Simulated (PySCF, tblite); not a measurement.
**C5H13GeNSi: geometry, infrared bands and NMR shifts**

Wanted: the infrared bands and NMR shifts of C5H13GeNSi (`[CH2]1[SiH2][C@@H]([C@@H]2CN2)[CH2][GeH2]1`), by calculation.

The runs use tblite 0.8.0 and PySCF 2.14.0, with density-fitted response routines of our own; the level of theory stands in each step. All values are computed, except where a source is named. Atoms count from 0, in the outputs and in this text.

**1. The molecule as given**

21 atoms, charge 0, multiplicity 1; geometry from: force field or distance geometry start.

Bonds of the start (Å): C0–Si1 1.90, Si1–C2 1.86, C2–C3 1.52, C3–C4 1.49, C4–N5 1.43, C2–C6 1.53, C6–Ge7 1.94, Ge7–C0 1.94, N5–C3 1.44, C0–H8 1.09, C0–H9 1.12, Si1–H10 1.46, Si1–H11 1.44, C2–H12 1.10, C3–H13 1.10, C4–H14 1.10, C4–H15 1.11, N5–H16 1.04, C6–H17 1.11, C6–H18 1.09, Ge7–H19 1.55, Ge7–H20 1.53.

**2. Optimising the geometry with GFN2-xTB**

The job: settings as JSON, then the geometry in Å.

```
{"job": {"kind": "relax", "xc": "GFN2-xTB", "basis": "xTB"}, "charge": 0, "multiplicity": 1}
C      2.369900     0.874500    -0.071600
Si     0.530000     1.357000    -0.108700
C     -0.175900    -0.111100     0.795700
C     -1.690800    -0.098300     0.851300
C     -2.412300    -0.117200    -0.448700
N     -2.427400     1.045800     0.376800
C      0.280400    -1.262700    -0.100200
Ge     2.208900    -1.059500    -0.080700
H      2.922000     1.288200    -0.910500
H      2.778500     1.141300     0.931000
H      0.393900     2.545400     0.735200
H      0.037300     1.537900    -1.451200
H      0.316100    -0.219000     1.769100
H     -2.106800    -0.660900     1.699900
H     -1.845900    -0.010900    -1.390000
H     -3.272000    -0.816200    -0.454100
H     -3.301400     1.229700     0.912100
H     -0.102600    -1.143200    -1.130900
H     -0.092400    -2.180500     0.363600
H      2.836100    -1.672400    -1.355100
H      2.745700    -1.651200     1.221300
```

Launch:

```console
> OMP_NUM_THREADS=1 python probes_run.py task.json out
```

This one command runs all jobs of the session in turn.

**Question.** This job is followed by: GFN2-xTB harmonic vibrations, gas phase; GIAO PBE0/pcSseg-1 NMR shielding, non-relativistic, gas phase. What will the session give for the following? strongest single infrared mode (GFN2-xTB); zero-point energy (GFN2-xTB); 13C shifts against TMS (PBE0/pcSseg-1); 1H shifts against TMS (PBE0/pcSseg-1); 29Si shifts against TMS (PBE0/pcSseg-1); 15N shifts against NH3 (PBE0/pcSseg-1); 73Ge shifts against GeMe4 (PBE0/pcSseg-1); surface potential, least and greatest.

As calculated:

```
                                 quantity                                                                               value
strongest single infrared mode (GFN2-xTB)                                                               1954 cm⁻¹, 551 km/mol
             zero-point energy (GFN2-xTB)                                                                      101.6 kcal/mol
   13C shifts against TMS (PBE0/pcSseg-1)                                                   36.1, 32.4, 20.8, 13.9, -15.9 ppm
    1H shifts against TMS (PBE0/pcSseg-1)  4.56, 4.41, 4.19, 3.86, 2.41, 1.98, 1.68, 1.37, 1.19, 0.68, 0.65, -0.28, -0.36 ppm
  29Si shifts against TMS (PBE0/pcSseg-1)                                                                           -35.0 ppm
   15N shifts against NH3 (PBE0/pcSseg-1)                                                                            44.9 ppm
73Ge shifts against GeMe4 (PBE0/pcSseg-1)                                                                            -104 ppm
    surface potential, least and greatest                                                                  -1.11 V and 1.41 V
```

**Reading.** Over 84 steps the energy fell by 0.577 eV; of the close pairs, Si1–C2 changed most, 1.863 to 1.912 Å. All 57 modes are real, so the xTB geometry is a minimum. The strongest single mode, at 1954 cm⁻¹, moves mainly H19 and H20. GFN2-xTB is a fitted tight-binding method: band positions and strengths are rough. Its intensities can rank the bands wrongly. At PBE0/pcSseg-1: The widest tensor belongs to Ge7: span 357 ppm, with a paramagnetic part of -1319 ppm. Spin-orbit coupling is left out, which matters for shieldings and couplings at and beside the heavy atoms.

Wall-clock with 21 atoms in the input: PBE0/pcSseg-1 NMR shielding in PySCF, 1.7 min, on one thread of Arm Neoverse N1. The hosts were shared with other jobs, which can slow a run.
